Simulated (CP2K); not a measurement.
**GFN0-xTB run of C2HBF2 (SMILES C#CB(F)F)**

Aim: the energy change on altering one bond length of C2HBF2 at GFN0-xTB, from 2 runs. 

The results are computed with CP2K 2026.2.

1 further run of the same task is left out (set aside as unsound or not needed).

## 1. The system as given

The species is C2HBF2 (6 atoms), meant as a singlet with charge 0. As SMILES, `C#CB(F)F`. The coordinates come from a PBE0-D4/def2-TZVP relaxation.

Bond lengths: C1–C2 1.203 Å, C2–B3 1.521 Å, B3–F4 1.316 Å, B3–F5 1.316 Å, C1–H6 1.066 Å. Angles: C1–C2–B3 180.0°, C2–B3–F4 121.1°, C2–B3–F5 121.1°, F4–B3–F5 117.8°, C2–C1–H6 180.0°.

## 2. Energy and forces at GFN0-xTB

molecule.xyz reads:

```xyz
6

C     -0.883700     0.450800     1.253400
C     -0.218600     0.106200     0.311700
B      0.622000    -0.329200    -0.878400
F      0.153600    -1.179500    -1.766600
F      1.841700     0.131700    -1.054100
H     -1.473000     0.756000     2.087900
```

mol.inp reads:

```
&GLOBAL
  PROJECT_NAME mol
  RUN_TYPE ENERGY_FORCE
  PRINT_LEVEL MEDIUM
&END

&FORCE_EVAL
  METHOD QUICKSTEP
  &DFT
    &QS
      METHOD XTB
      EPS_DEFAULT 1.0E-10
      &XTB
        GFN_TYPE 0
        CHECK_ATOMIC_CHARGES F
      &END
    &END
    &POISSON
      PERIODIC NONE
      POISSON_SOLVER ANALYTIC
    &END
    &SCF
      SCF_GUESS ATOMIC
      EPS_SCF 1.0E-07
      MAX_SCF 150
      ADDED_MOS 8
      &DIAGONALIZATION
        ALGORITHM STANDARD
      &END
      &MIXING
        METHOD DIRECT_P_MIXING
        ALPHA 0.4
      &END
    &END
    &PRINT
      &MOMENTS
        PERIODIC F
        REFERENCE COM
        MAX_MOMENT 1
      &END
      &MO ON
        ENERGIES T
        OCCUPATION_NUMBERS T
        NDIGITS 6
        &EACH
          QS_SCF 0
        &END
        ADD_LAST NUMERIC
      &END
      &HIRSHFELD OFF
      &END
    &END
  &END
  &SUBSYS
    &CELL
      ABC 19.3 17.9 19.9
      PERIODIC NONE
    &END
    &TOPOLOGY
      COORD_FILE_NAME molecule.xyz
      COORD_FILE_FORMAT XYZ
      &CENTER_COORDINATES
      &END
    &END
  &END
  &PRINT
    &FORCES ON
    &END
  &END
&END
```

Launch:

```sh
OMP_NUM_THREADS=1 cp2k.psmp -i mol.inp -o mol.out
```

Output:

```text
CP2K| version string:                                       CP2K version 2026.2
[...]
 GLOBAL| Method name                                                        CP2K
[...]
 GLOBAL| Run type                                                   ENERGY_FORCE
[...]
                             - Atoms:                                          6
[...]
                             - Spherical basis functions:                     22
[...]
 Number of electrons:                                                         26
[...]
 TB_DIPOLE| Moment [Debye]         -0.37629500       0.19625161       0.53444844
 TB_DIPOLE| Derivative [a.u.]       0.00000000       0.00000000       0.00000000
[...]
 ENERGY| Total FORCE_EVAL ( QS ) energy [hartree]            -13.891096956704798
 FORCES| Atomic forces [hartree/bohr]
 FORCES|   Atom     x               y               z               |f|
 FORCES|      1 -8.29621461E-04  4.25415423E-04  1.18070333E-03   1.50443026E-03
 FORCES|      2  5.64492021E-03 -2.91936521E-03 -7.98945796E-03   1.02087833E-02
 FORCES|      3 -2.08577039E-02  1.07300725E-02  2.94249618E-02   3.76298637E-02
 FORCES|      4 -8.31667467E-03 -1.56368762E-02 -1.65372305E-02   2.42313633E-02
 FORCES|      5  2.25725664E-02  8.32400444E-03 -3.54481863E-03   2.43182142E-02
 FORCES|      6  1.78651344E-03 -9.23250981E-04 -2.53415800E-03   3.23511660E-03
 FORCES| Sum    -1.75857592E-16  1.11672824E-16  1.63064007E-16
 FORCES| Total atomic force                                       2.64549774E-16
[...]
```

Wall time 0.47 s (1 thread of Arm Neoverse N1, shared host); peak memory 0.14 GiB.

## 3. The distorted shape

molecule.xyz reads:

```xyz
6

C     -0.817212     0.416351     1.159261
C     -0.218600     0.106200     0.311700
B      0.622000    -0.329200    -0.878400
F      0.153600    -1.179500    -1.766600
F      1.841700     0.131700    -1.054100
H     -1.406512     0.721551     1.993761
```

mol.inp reads:

```
&FORCE_EVAL
   METHOD QUICKSTEP
   &DFT
      CHARGE 0
      MULTIPLICITY 1
      &QS
         METHOD XTB
         EPS_DEFAULT 1.0E-10
         &XTB
            GFN_TYPE 0
            CHECK_ATOMIC_CHARGES F
         &END XTB
      &END QS
      &POISSON
         PERIODIC NONE
         POISSON_SOLVER ANALYTIC
      &END POISSON
      &SCF
         SCF_GUESS ATOMIC
         EPS_SCF 1.0E-07
         MAX_SCF 150
         ADDED_MOS 8
         &DIAGONALIZATION
            ALGORITHM STANDARD
         &END DIAGONALIZATION
         &MIXING
            METHOD DIRECT_P_MIXING
            ALPHA 0.4
         &END MIXING
      &END SCF
      &PRINT
         &MOMENTS
            PERIODIC F
            REFERENCE COM
            MAX_MOMENT 1
         &END MOMENTS
         &MO ON
            ENERGIES T
            OCCUPATION_NUMBERS T
            NDIGITS 6
            &EACH
               QS_SCF 0
            &END EACH
            ADD_LAST NUMERIC
         &END MO
         &HIRSHFELD OFF
         &END HIRSHFELD
      &END PRINT
   &END DFT
   &SUBSYS
      &CELL
         ABC [angstrom] 19.2 17.9 19.8
         PERIODIC NONE
      &END CELL
      &TOPOLOGY
         COORD_FILE_NAME molecule.xyz
         COORD_FILE_FORMAT XYZ
         &CENTER_COORDINATES
         &END CENTER_COORDINATES
      &END TOPOLOGY
   &END SUBSYS
   &PRINT
      &FORCES ON
      &END FORCES
   &END PRINT
&END FORCE_EVAL
&GLOBAL
   PROJECT mol
   RUN_TYPE ENERGY_FORCE
   PRINT_LEVEL MEDIUM
&END GLOBAL
```

Launch:

```sh
OMP_NUM_THREADS=1 cp2k.psmp -i mol.inp > mol.out 2>&1
```

Output:

```text
CP2K| version string:                                       CP2K version 2026.2
[...]
 GLOBAL| Method name                                                        CP2K
[...]
 GLOBAL| Run type                                                   ENERGY_FORCE
[...]
                             - Atoms:                                          6
[...]
                             - Spherical basis functions:                     22
[...]
 Number of electrons:                                                         26
[...]
 TB_DIPOLE| Moment [Debye]         -0.32565619       0.17001818       0.46273450
 TB_DIPOLE| Derivative [a.u.]       0.00000000       0.00000000       0.00000000
[...]
 ENERGY| Total FORCE_EVAL ( QS ) energy [hartree]            -13.855757385912732
 FORCES| Atomic forces [hartree/bohr]
 FORCES|   Atom     x               y               z               |f|
 FORCES|      1 -1.95908129E-01  1.01496235E-01  2.77389467E-01   3.54438143E-01
 FORCES|      2  2.00935518E-01 -1.04100484E-01 -2.84497274E-01   3.63525366E-01
 FORCES|      3 -1.95064609E-02  1.00297832E-02  2.75115231E-02   3.51849751E-02
 FORCES|      4 -8.00201570E-03 -1.59240672E-02 -1.71590305E-02   2.47394523E-02
 FORCES|      5  2.30788686E-02  8.18577837E-03 -4.08557573E-03   2.48260563E-02
 FORCES|      6 -5.97781066E-04  3.12753860E-04  8.40890449E-04   1.07807881E-03
 FORCES| Sum     2.82326246E-16 -1.34657910E-16 -1.54173549E-16
 FORCES| Total atomic force                                       3.48726748E-16
[...]
```

Run time: 0.44 s. Hardware: 1 thread of Arm Neoverse N1, shared host; peak memory 0.14 GiB.

## 4. Outcome

At GFN0-xTB:

```
                                                         quantity         value
                                        first shape: total energy  -13.89110 Eh
           first shape: dipole moment (from atomic charges alone)        0.68 D
                                         first shape: HOMO energy     -11.90 eV
                                         first shape: LUMO energy      -7.26 eV
                                       first shape: HOMO–LUMO gap       4.65 eV
                                   first shape: dispersion energy  -2.78 kJ/mol
                            first shape: largest force on an atom    1.935 eV/Å
                                    distorted shape: total energy  -13.85576 Eh
       distorted shape: dipole moment (from atomic charges alone)        0.59 D
                                     distorted shape: HOMO energy     -11.87 eV
                                     distorted shape: LUMO energy      -6.74 eV
                                   distorted shape: HOMO–LUMO gap       5.12 eV
                               distorted shape: dispersion energy  -2.81 kJ/mol
                        distorted shape: largest force on an atom   18.693 eV/Å
energy change with the C1–C2 bond shortened from 1.203 to 1.083 Å      0.962 eV
```

In words: With the C1–C2 bond shortened from 1.203 to 1.083 Å the energy rises by 0.96 eV (22.2 kcal/mol). The first shape isn't relaxed at this level, so the change isn't measured from a minimum. The largest force (first shape) is 1.94 eV/Å: the shape isn't a stationary point for this species at this level. The dipole (first shape) comes from point charges on the atoms alone, without atomic dipoles, so it is partial. The dipole (distorted shape) comes from point charges on the atoms alone, without atomic dipoles, so it is partial.
